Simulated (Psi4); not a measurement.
**SnTe (SMILES [Sn][Te]): M06-L/def2-TZVPPD (core potential)**

Aim: the vertical ionisation energy of SnTe at M06-L/def2-TZVPPD (core potential), from 2 runs. 

The results are computed with Psi4 1.11.

1 further run of the same task is left out (it didn't finish).

## (1) The system as given

SnTe: 2 atoms, total charge 0, spin state singlet. SMILES: `[Sn][Te]`. The coordinates come from a PBE0-D4/def2-TZVP relaxation.

Bond lengths: Sn1–Te2 2.518 Å.

## (2) Energy and forces at M06-L/def2-TZVPPD (core potential)

calc.dat reads:

```
memory 2200 MB

molecule {
  0 1
  Sn
  Te 1 R2

  R2 = 2.51789
  symmetry c1
}

set {
  basis def2-TZVPPD
  puream true
  e_convergence 1e-09
  d_convergence 1e-08
  scf_type pk
  dft_radial_points 99
  dft_spherical_points 590
}

e_tot, wfn = gradient('m06-l', return_wfn=True)
oeprop(wfn, 'QUADRUPOLE', 'DIPOLE', 'MULLIKEN_CHARGES', title='M06-L')
```

Started as:

```bash
psi4 -i calc.dat -o calc.out -n 1
```

calc.out:

```text
[...]
    !!!  WARNING: ECP capability is in beta. Please check occupations closely.  !!!
[...]
  Running in c1 symmetry.
[...]
  Nuclear repulsion =  110.968138891595743
[...]
  Multiplicity = 1
[...]
  Nalpha       = 23
  Nbeta        = 23
[...]
    Number of basis functions: 115
[...]
   @RKS iter   1:  -481.54022782119648   -1.49782e+00   1.30226e-02 ADIIS/DIIS
[...]
   @RKS iter  16:  -482.71196144980729   -4.09273e-12   3.07681e-09 DIIS
[...]
    Orbital Energies [Eh]
    ---------------------
    Doubly Occupied:
       1A     -6.159078     2A     -5.022756     3A     -4.302447
       4A     -4.302447     5A     -4.301382     6A     -3.378118
       7A     -3.378118     8A     -3.369289     9A     -1.522982
      10A     -1.522979    11A     -1.522844    12A     -1.522264
      13A     -1.522264    14A     -0.980756    15A     -0.980752
      16A     -0.974957    17A     -0.974667    18A     -0.974667
      19A     -0.560641    20A     -0.388182    21A     -0.220000
      22A     -0.211402    23A     -0.211402
[...]
  @RKS Final Energy:  -482.71196144980729
   => Energetics <=
    Nuclear Repulsion Energy =            110.9681388915957427
    One-Electron Energy =               -1065.5257748529863875
    Two-Electron Energy =                 511.0298810072677611
    DFT Exchange-Correlation Energy =     -39.1842064956844354
    Empirical Dispersion Energy =           0.0000000000000000
    VV10 Nonlocal Energy =                  0.0000000000000000
    Total Energy =                       -482.7119614498072906
[...]
  -Total Gradient:
     Atom            X                  Y                   Z
    ------   -----------------  -----------------  -----------------
       1        0.000000000146     0.000000000314     0.010629059139
       2       -0.000000000144    -0.000000000312    -0.010761163418
[...]
 Multipole Moments:
 ------------------------------------------------------------------------------------
     Multipole            Electronic (a.u.)      Nuclear  (a.u.)        Total (a.u.)
 ------------------------------------------------------------------------------------
 L = 1.  Multiply by 2.5417464519 to convert [e a0] to [Debye]
 Dipole X            :          0.0000000            0.0000000            0.0000000
 Dipole Y            :          0.0000000            0.0000000            0.0000000
 Dipole Z            :         -1.1550488            0.3755312           -0.7795176
 Magnitude           :                                                    0.7795176
 L = 2.  Multiply by 1.3450342976 to convert [e a0^2] to [Debye ang]
 Quadrupole XX       :        -38.0109709            0.0000000          -38.0109709
 Quadrupole XY       :         -0.0000000            0.0000000           -0.0000000
[...]
  Mulliken Charges: (a.u.)
   Center  Symbol    Alpha    Beta     Spin     Total
       1    SN    10.83286 10.83286  0.00000  0.33429
       2    TE    12.16714 12.16714  0.00000 -0.33429
   Total alpha = 23.00000, Total beta = 23.00000, Total charge =  0.00000
    Psi4 run time: 0:01:14.28
```

Run time: 77 s. Hardware: 1 thread of AMD EPYC 7R43 (Zen 3), shared host; peak memory 0.73 GiB.

## (3) The doublet cation: the energy at UM06-L/def2-TZVPPD (core potential)

calc.py reads:

```python
import psi4

psi4.set_memory('2200 MB')
psi4.set_num_threads(1)
psi4.core.set_output_file('psi4.out', False)

molecule = psi4.geometry("""
1 2
Sn     0.000000     0.000000     0.009440
Te     0.000000     0.000000     2.527330
symmetry c1
no_reorient
no_com
""")

psi4.set_options({
    'basis': 'def2-TZVPPD',
    'reference': 'uks',
    'puream': True,
    'e_convergence': 1e-09,
    'd_convergence': 1e-08,
    'scf_type': 'pk',
    'dft_radial_points': 99,
    'dft_spherical_points': 590,
    'maxiter': 100,
})

e_tot = psi4.energy('m06-l', molecule=molecule)
print('E =', round(e_tot, 9))
```

Started as:

```bash
python calc.py
```

psi4.out:

```text
[...]
    !!!  WARNING: ECP capability is in beta. Please check occupations closely.  !!!
[...]
  Running in c1 symmetry.
[...]
  Nuclear repulsion =  110.968138891595729
[...]
  Multiplicity = 2
[...]
  Nalpha       = 23
  Nbeta        = 22
[...]
    Number of basis functions: 115
[...]
   @UKS iter   1:  -481.36775798761551   -1.47287e+00   1.22116e-02 DIIS/ADIIS
[...]
   @UKS iter  48:  -482.40014107572438   -2.38742e-12   9.84014e-09 DIIS
[...]
   @S^2 Observed:                7.539159555E-01
[...]
    Orbital Energies [Eh]
    ---------------------
    Alpha Occupied:
       1A     -6.402600     2A     -5.249709     3A     -4.554096
       4A     -4.541933     5A     -4.541221     6A     -3.607709
       7A     -3.603337     8A     -3.595423     9A     -1.774210
      10A     -1.771044    11A     -1.770173    12A     -1.760242
      13A     -1.759536    14A     -1.208811    15A     -1.208269
      16A     -1.203659    17A     -1.200733    18A     -1.199324
      19A     -0.807339    20A     -0.609621    21A     -0.458802
      22A     -0.436383    23A     -0.431200
    Alpha Virtual:
      24A     -0.319827    25A     -0.308199    26A     -0.192297
[...]
  @UKS Final Energy:  -482.40014107572438
   => Energetics <=
    Nuclear Repulsion Energy =            110.9681388915957285
    One-Electron Energy =               -1054.7963693495662483
    Two-Electron Energy =                 500.4124978936660000
    DFT Exchange-Correlation Energy =     -38.9844085114197867
    Empirical Dispersion Energy =           0.0000000000000000
    VV10 Nonlocal Energy =                  0.0000000000000000
    Total Energy =                       -482.4001410757243775
[...]
 Multipole Moments:
 ------------------------------------------------------------------------------------
     Multipole            Electronic (a.u.)      Nuclear  (a.u.)        Total (a.u.)
 ------------------------------------------------------------------------------------
 L = 1.  Multiply by 2.5417464519 to convert [e a0] to [Debye]
 Dipole X            :          0.0000000            0.0000000            0.0000000
 Dipole Y            :         -0.0000000            0.0000000           -0.0000000
 Dipole Z            :       -113.2001020          115.0155350            1.8154330
 Magnitude           :                                                    1.8154330
[...]
```

The script printed:

```text
E = -482.400141076
```

Run time: 2.2 min. Hardware: 1 thread of AMD EPYC 7R43 (Zen 3), shared host; peak memory 0.72 GiB.

## (4) Summary of results

Level: M06-L/def2-TZVPPD (core potential).

| quantity | value |
| --- | --- |
| singlet SnTe: total energy | -482.71196 Eh |
| singlet SnTe: dipole moment | 1.98 D |
| singlet SnTe: HOMO energy | -5.75 eV |
| singlet SnTe: LUMO energy | -2.95 eV |
| singlet SnTe: HOMO–LUMO gap | 2.80 eV |
| singlet SnTe: largest force on an atom | 0.553 eV/Å |
| doublet cation: total energy | -482.40014 Eh |
| doublet cation: HOMO energy (highest over α and β) | -11.50 eV |
| doublet cation: LUMO energy (lowest over α and β) | -11.25 eV |
| doublet cation: ⟨S²⟩ | 0.754 |
| vertical ionisation energy (to the doublet cation) | 8.485 eV |

In words: Removing an electron at fixed nuclei costs 8.49 eV (819 kJ/mol). The largest force (singlet SnTe) is 0.55 eV/Å: the shape isn't a stationary point for this species at this level. The negative HOMO energy of the first species, 5.75 eV, lies 2.73 eV below that difference.
